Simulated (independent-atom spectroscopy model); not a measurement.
# Characterising TiO2 on paper

Aim: from the formula and density of TiO2, work out its fluorescence spectrum, its X-ray refractive index, its attenuation of X-rays and its photoelectron survey.

Program: independent-atom spectroscopy model, version 2. Model: independent atoms, textbook formulas over atomic cross sections; no chemical shifts or fine structure; level and line energies, yields and scattering factors come from tables. All values are calculated, but those marked as tabulated.

**1. Composition and density**

```
formula          : TiO2
density          : 4.23 g/cm³ (nominal)
molar mass       : 79.86 g/mol
atoms per volume : 95.7 per nm³
```

| element | atoms (%) | mass (%) |
| --- | --- | --- |
| Ti | 33.3 | 59.9 |
| O | 66.7 | 40.1 |

**2. Fluorescence lines**

Model: primary fluorescence of a thick sample under monochromatic X-rays (Sherman equation, cascade cross sections of xraylib); no secondary enhancement or detector response; lines over 1 keV and 0.3 percent, close pairs merged; depth is the 1/e depth of the way in and out.

Given to the script:

```json
{
  "elements": ["Ti", "O"],
  "counts": [1, 2],
  "density": 4.23,
  "photon_energy": 20.216,
  "incidence_angle": 45,
  "take_off_angle": 45
}
```

Units: density in g/cm³, photon_energy in keV, incidence_angle in degrees, take_off_angle in degrees.

The script writes no log. Its result record:

```text
{
  "status": "converged",
  "line_element": ["Ti", "Ti"],
  "line_name": ["Ka1+2", "Kb1+3"],
  "line_energy [keV]": [4.5089, 4.9318],
  "line_intensity [% of strongest]": [100.0, 16.29],
  "line_depth [um]": [16.527, 20.703]
}
```

Spectrum (XRF), without widths or background.

```
Ti Kα1+2 4.509       100 ################################
Ti Kβ1+3 4.932      16.3 #####
```
(% of the strongest)

**3. δ and β against photon energy**

Model: refractive index n = 1 - delta + i beta from Henke atomic scattering factors, independent atoms (rough under about 100 eV); 1/e length of the intensity, critical angle sqrt(2 delta) where beta is under 0.3 delta.

Given to the script:

```json
{
  "elements": ["Ti", "O"],
  "counts": [1, 2],
  "density": 4.23,
  "photon_energy": [183.3, 416.0, 680.0, 1740.0, 2060.0, 3250.0, 4510.8, 6930.3, 8047.8, 12398.4]
}
```

Units: density in g/cm³, photon_energy in eV.

The script writes no log. Its result record:

```text
{
  "status": "converged",
  "delta": [0.015817, 0.00234, 0.0015331, 0.00027896, 0.00019786, 7.7671e-05, 3.8862e-05, 1.7427e-05, 1.3014e-05, 5.4959e-06],
  "beta": [0.0039746, 0.00032165, 0.0008313, 3.0242e-05, 1.619e-05, 2.9329e-06, 8.4367e-07, 1.1428e-06, 6.5681e-07, 1.2694e-07],
  "attenuation_length [um]": [0.13542, 0.73735, 0.17454, 1.875, 2.9582, 10.351, 25.926, 12.457, 18.665, 62.687],
  "critical_angle [deg]": [10.19, 3.9196, "-", 1.3534, 1.1398, 0.71411, 0.50513, 0.33826, 0.29231, 0.18996],
  "electron_density [1/A^3]": 1.2115
}
```

The same by photon energy:

| energy (eV) | λ (nm) | δ | β | β/δ | 1/e length (μm) |
| --- | --- | --- | --- | --- | --- |
| 183.30 | 6.764 | 0.0158 | 0.00397 | 0.25 | 0.135 |
| 416.00 | 2.980 | 0.00234 | 3.22e-04 | 0.14 | 0.737 |
| 680.00 | 1.823 | 0.00153 | 8.31e-04 | 0.54 | 0.175 |
| 1740.0 | 0.7126 | 2.79e-04 | 3.02e-05 | 0.11 | 1.87 |
| 2060.0 | 0.6019 | 1.98e-04 | 1.62e-05 | 0.082 | 2.96 |
| 3250.0 | 0.3815 | 7.77e-05 | 2.93e-06 | 0.038 | 10.4 |
| 4510.8 | 0.2749 | 3.89e-05 | 8.44e-07 | 0.022 | 25.9 |
| 6930.3 | 0.1789 | 1.74e-05 | 1.14e-06 | 0.066 | 12.5 |
| 8047.8 | 0.1541 | 1.30e-05 | 6.57e-07 | 0.050 | 18.7 |
| 12398 | 0.1000 | 5.50e-06 | 1.27e-07 | 0.023 | 62.7 |

**4. Attenuation of hard X-rays**

Model: mass attenuation by the mixture rule over the Elam, Ravel and Sieber tables (photoabsorption, coherent and incoherent scattering); narrow-beam half-value layer.

Given to the script:

```json
{
  "elements": ["Ti", "O"],
  "counts": [1, 2],
  "density": 4.23,
  "photon_energy": [8.47, 10, 15.3, 32.9, 50, 80, 100, 140.5, 300, 356]
}
```

Units: density in g/cm³, photon_energy in keV.

The script writes no log. Its result record:

```text
{
  "status": "converged",
  "mass_attenuation [cm^2/g]": [108.42, 68.734, 21.037, 2.4246, 0.8129, 0.31018, 0.22524, 0.16103, 0.10536, 0.097633],
  "half_value_layer [mm]": [0.015114, 0.02384, 0.077892, 0.67584, 2.0158, 5.2829, 7.2752, 10.176, 15.553, 16.784],
  "photo_share [%]": [99.186, 98.892, 97.506, 88.668, 73.942, 45.206, 31.001, 14.988, 2.264, 1.4885],
  "coherent_share [%]": [0.72303, 0.95213, 1.9034, 5.3788, 8.0939, 9.4212, 8.6503, 6.4142, 2.2754, 1.7552],
  "incoherent_share [%]": [0.091393, 0.15561, 0.59093, 5.9528, 17.964, 45.373, 60.349, 78.598, 95.461, 96.756]
}
```

Linear coefficient and transmission through 1 mm:

| energy (keV) | μ/ρ (cm²/g) | μ (1/cm) | half-value layer (mm) | through 1 mm |
| --- | --- | --- | --- | --- |
| 8.470 | 108 | 459 | 0.0151 | < 1e-13 |
| 10.00 | 68.7 | 291 | 0.0238 | 2.4e-13 |
| 15.30 | 21.0 | 89.0 | 0.0779 | 1.4e-04 |
| 32.90 | 2.42 | 10.3 | 0.676 | 0.36 |
| 50.00 | 0.813 | 3.44 | 2.02 | 0.71 |
| 80.00 | 0.310 | 1.31 | 5.28 | 0.88 |
| 100.0 | 0.225 | 0.953 | 7.28 | 0.91 |
| 140.5 | 0.161 | 0.681 | 10.2 | 0.93 |
| 300.0 | 0.105 | 0.446 | 15.6 | 0.96 |
| 356.0 | 0.0976 | 0.413 | 16.8 | 0.96 |

**5. Photoelectron survey**

Model: photoelectron survey: area = atoms x Dirac-Hartree-Slater cross section x dipole angular factor (unpolarised) x TPP-2M path with the stated gap; tabulated elemental binding energies, no chemical shifts, flat transmission; full shells over 14 eV, above 150 eV kinetic energy and 1 percent.

Given to the script:

```json
{
  "elements": ["Ti", "O"],
  "counts": [1, 2],
  "density": 4.23,
  "photon_energy": 1486.7,
  "source_analyser_angle": 45,
  "valence_electrons": 16,
  "tpp_gap_parameter": 3.0
}
```

Units: density in g/cm³, photon_energy in eV, source_analyser_angle in degrees, tpp_gap_parameter in eV.

The script writes no log. Its result record:

```text
{
  "status": "converged",
  "peak_element": ["Ti", "Ti", "Ti", "Ti", "O", "Ti"],
  "peak_orbital": ["3p", "3s", "2p3/2", "2p1/2", "1s", "2s"],
  "peak_binding [eV]": [32.6, 58.7, 453.8, 460.2, 532.0, 560.9],
  "peak_area [% of strongest]": [20.707, 10.82, 100.0, 51.46, 98.168, 53.965]
}
```

With kinetic energies (work function left out):

| peak | binding (eV) | kinetic (eV) | area (%) |
| --- | --- | --- | --- |
| Ti 3p | 32.6 | 1454.1 | 20.7 |
| Ti 3s | 58.7 | 1428.0 | 10.8 |
| Ti 2p3/2 | 453.8 | 1032.9 | 100 |
| Ti 2p1/2 | 460.2 | 1026.5 | 51.5 |
| O 1s | 532.0 | 954.7 | 98.2 |
| Ti 2s | 560.9 | 925.8 | 54.0 |

Spectrum (XPS); heights are relative areas.

```
   Ti 3p 32.60      20.7 #######
   Ti 3s 58.70      10.8 ###
Ti 2p3/2 453.8       100 ################################
Ti 2p1/2 460.2      51.5 ################
    O 1s 532.0      98.2 ###############################
   Ti 2s 560.9      54.0 #################
```
(% of the strongest)

**6. What came out**

| quantity | value |
| --- | --- |
| strongest fluorescence line | Ti Kα1+2, 4.509 keV |
| depth of that line | 16.5 μm |
| δ, β at 12398 eV | 5.50e-06, 1.27e-07 |
| 1/e length at 12398 eV | 62.7 μm |
| critical angle there | 0.190° |
| half-value layer at 8.470 and 356.0 keV | 0.0151 and 16.8 mm |
| strongest photoelectron peak | Ti 2p3/2, 453.8 eV |

In words: The strongest feature of the fluorescence is Ti Kα1+2 at 4.509 keV. With 33 % of the atoms, Ti carries 100 % of the listed signal. O shows nothing within the model's range and threshold. An edge falls between 416.0 and 680.0 eV, where β grows with energy instead of falling. Compton scattering overtakes photoabsorption between 50.00 and 80.00 keV. In the survey the strongest is Ti 2p3/2 at 453.8 eV; Ti gives 71 % of the summed signal with 33 % of the atoms. O 1s follows closely at 98 %. The 2s peaks of N, O and F are left out. These are estimates from free-atom data; close to edges a real sample differs.
